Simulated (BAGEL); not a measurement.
# CH5Ge (SMILES [CH2][GeH3]): ROHF/6-31G(d) (density fitting with svp-jkfit, spherical functions, property spin gap)

Aim: the vertical doublet–quartet gap of CH5Ge at ROHF/6-31G* (density fitting with svp-jkfit, spherical functions, property spin gap), from 2 runs. 

The calculation is run with BAGEL 1.2.2.

**1. The system as given**

CH5Ge: 7 atoms, total charge 0, spin state doublet. SMILES: `[CH2][GeH3]`. Geometry: relaxed at PBE0-D4/def2-TZVP.

Bond lengths: C1–Ge2 1.919 Å, C1–H3 1.084 Å, C1–H4 1.084 Å, Ge2–H5 1.538 Å, Ge2–H6 1.543 Å, Ge2–H7 1.537 Å. Angles: C1–Ge2–H5 110.1°, C1–Ge2–H6 110.8°, C1–Ge2–H7 110.0°, Ge2–C1–H3 122.0°, Ge2–C1–H4 122.0°, H5–Ge2–H6 108.0°, H5–Ge2–H7 109.6°, H6–Ge2–H7 108.2°, H3–C1–H4 116.0°.

**2. A single-point energy at ROHF/6-31G(d) (density fitting with svp-jkfit, spherical functions, property spin gap)**

input.json reads:

```json
{ "bagel" : [

{
  "title" : "molecule",
  "basis" : "6-31gs.json",
  "df_basis" : "svp-jkfit",
  "angstrom" : true,
  "geometry" : [
    { "atom" : "C", "xyz" : [      -0.235900,      -1.139500,       0.109200 ] },
    { "atom" : "Ge", "xyz" : [       0.174700,       0.724600,      -0.092900 ] },
    { "atom" : "H", "xyz" : [      -1.173800,      -1.561300,      -0.234100 ] },
    { "atom" : "H", "xyz" : [       0.439600,      -1.826300,       0.606600 ] },
    { "atom" : "H", "xyz" : [      -0.432200,       1.260700,      -1.400600 ] },
    { "atom" : "H", "xyz" : [      -0.409600,       1.545200,       1.075500 ] },
    { "atom" : "H", "xyz" : [       1.698500,       0.928700,      -0.109300 ] }
  ]
},

{ "title" : "rohf", "nopen" : 1 },

{ "title" : "print", "file" : "orbitals.molden", "orbitals" : true }

]}
```

The basis set 6-31G* is read from a file made from the Basis Set Exchange's data (not shown).

The run is started by

```sh
BAGEL_NUM_THREADS=1 BAGEL input.json > input.out
```

Standard output:

```text
* using 1 threads per process

  ===============================================================
  ===============================================================

  *** Geometry ***

  { "atom" : "C", "xyz" : [     -0.445786,     -2.153343,      0.206358 ] },
  { "atom" : "Ge", "xyz" : [      0.330135,      1.369296,     -0.175556 ] },
  { "atom" : "H", "xyz" : [     -2.218161,     -2.950429,     -0.442385 ] },
  { "atom" : "H", "xyz" : [      0.830724,     -3.451207,      1.146308 ] },
  { "atom" : "H", "xyz" : [     -0.816740,      2.382378,     -2.646750 ] },
  { "atom" : "H", "xyz" : [     -0.774032,      2.920005,      2.032400 ] },
  { "atom" : "H", "xyz" : [      3.209700,      1.754989,     -0.206547 ] },

  Number of auxiliary basis functions:      431

  Since a DF basis is specified, we compute 2- and 3-index integrals:
    o Being stored without compression. Storage requirement is 0.011 GB

  Number of basis functions:       56
  Number of electrons      :       43

    * METHOD: MOLECULE                             0.17

  *** Open-shell HF ***

  === Nuclear Repulsion ===
   109.7208259612

      * DIIS with orbital gradients will be used.

  === ROHF iteration (6-31gs.json) ===
      0      -2115.73381356          0.02359976           0.07
      1      -2115.77900738          0.00784900           0.06
      2      -2115.78499668          0.00344183           0.07
      3      -2115.78590837          0.00090004           0.07
      4      -2115.78603223          0.00029493           0.07
      5      -2115.78605440          0.00007299           0.07
      6      -2115.78605706          0.00001425           0.06
      7      -2115.78605811          0.00000505           0.07
      8      -2115.78605825          0.00000133           0.06
      9      -2115.78605825          0.00000079           0.06
     10      -2115.78605825          0.00000044           0.07
     11      -2115.78605825          0.00000016           0.07
     12      -2115.78605825          0.00000005           0.07
     13      -2115.78605826          0.00000001           0.06
     14      -2115.78605826          0.00000000           0.06
    * SCF iteration converged.

    * S^2 (ROHF) is 0.7500

    * Permanent dipole moment:
           (    0.049581,     0.238793,    -0.026070) a.u.

    * METHOD: ROHF                                 1.14

    * METHOD: PRINT                                0.01

  ===============================================================
```

It took 1.4 s on 1 thread of Arm Neoverse V1, shared host; peak memory 0.081 GiB.

**3. The quartet: a single-point energy at ROHF/6-31G(d) (density fitting with svp-jkfit, spherical functions, property spin gap)**

hf.json reads:

```json
{ "bagel" : [

{
  "title" : "molecule",
  "basis" : "6-31gs.json",
  "df_basis" : "svp-jkfit",
  "angstrom" : true,
  "geometry" : [
    { "atom" : "C", "xyz" : [   -0.235900,   -1.139500,    0.109200 ] },
    { "atom" : "Ge", "xyz" : [    0.174700,    0.724600,   -0.092900 ] },
    { "atom" : "H", "xyz" : [   -1.173800,   -1.561300,   -0.234100 ] },
    { "atom" : "H", "xyz" : [    0.439600,   -1.826300,    0.606600 ] },
    { "atom" : "H", "xyz" : [   -0.432200,    1.260700,   -1.400600 ] },
    { "atom" : "H", "xyz" : [   -0.409600,    1.545200,    1.075500 ] },
    { "atom" : "H", "xyz" : [    1.698500,    0.928700,   -0.109300 ] }
  ]
},
{ "title" : "rohf", "charge" : 0, "nopen" : 3 },
{ "title" : "print", "file" : "orbitals.molden", "orbitals" : true }

]}
```

The basis set 6-31G* is read from a file made from the Basis Set Exchange's data (not shown).

The run is started by

```sh
BAGEL_NUM_THREADS=1 BAGEL hf.json > hf.out
```

Standard output:

```text
* using 1 threads per process

  ===============================================================
  ===============================================================

  *** Geometry ***

  { "atom" : "C", "xyz" : [     -0.445786,     -2.153343,      0.206358 ] },
  { "atom" : "Ge", "xyz" : [      0.330135,      1.369296,     -0.175556 ] },
  { "atom" : "H", "xyz" : [     -2.218161,     -2.950429,     -0.442385 ] },
  { "atom" : "H", "xyz" : [      0.830724,     -3.451207,      1.146308 ] },
  { "atom" : "H", "xyz" : [     -0.816740,      2.382378,     -2.646750 ] },
  { "atom" : "H", "xyz" : [     -0.774032,      2.920005,      2.032400 ] },
  { "atom" : "H", "xyz" : [      3.209700,      1.754989,     -0.206547 ] },

  Number of auxiliary basis functions:      431

  Since a DF basis is specified, we compute 2- and 3-index integrals:
    o Being stored without compression. Storage requirement is 0.011 GB

  Number of basis functions:       56
  Number of electrons      :       43

    * METHOD: MOLECULE                             0.18

  *** Open-shell HF ***

  === Nuclear Repulsion ===
   109.7208259612

      * DIIS with orbital gradients will be used.

  === ROHF iteration (6-31gs.json) ===
      0      -2115.33441221          0.02635309           0.07
      1      -2115.40286296          0.01380072           0.07
      2      -2115.42216964          0.00704336           0.06
      3      -2115.42896029          0.00239453           0.06
      4      -2115.43236621          0.00147555           0.06
      5      -2115.43353139          0.00119706           0.07
      6      -2115.43450253          0.00122137           0.07
      7      -2115.43357664          0.00106751           0.07
      8      -2115.43337177          0.00077533           0.06
      9      -2115.43306158          0.00053642           0.06
[... 74 lines of this table left out ...]
     84      -2115.43565957          0.00000002           0.06
     85      -2115.43565958          0.00000002           0.07
     86      -2115.43565957          0.00000001           0.07
     87      -2115.43565957          0.00000001           0.07
    * SCF iteration converged.

    * S^2 (ROHF) is 3.7500

    * Permanent dipole moment:
           (   -0.175001,     0.609374,     0.428366) a.u.

    * METHOD: ROHF                                 6.04

    * METHOD: PRINT                                0.01

  ===============================================================
```

It took 6.6 s on 1 thread of Arm Neoverse V1, shared host; peak memory 0.081 GiB.

**4. Summary of results**

Level: ROHF/6-31G* (density fitting with svp-jkfit, spherical functions, property spin gap).

| quantity | value |
| --- | --- |
| run 1, ROHF/6-31G*: total energy | -2115.78606 Eh |
| run 1, ROHF/6-31G*: dipole moment | 0.62 D |
| run 1, ROHF/6-31G*: ⟨S²⟩ | 0.750 |
| quartet: total energy | -2115.43566 Eh |
| quartet: dipole moment | 1.94 D |
| quartet: ⟨S²⟩ | 3.750 |
| vertical energy of the quartet above the doublet | 9.535 eV |

In words: At this shape the quartet lies 9.53 eV (220 kcal/mol) above the doublet.
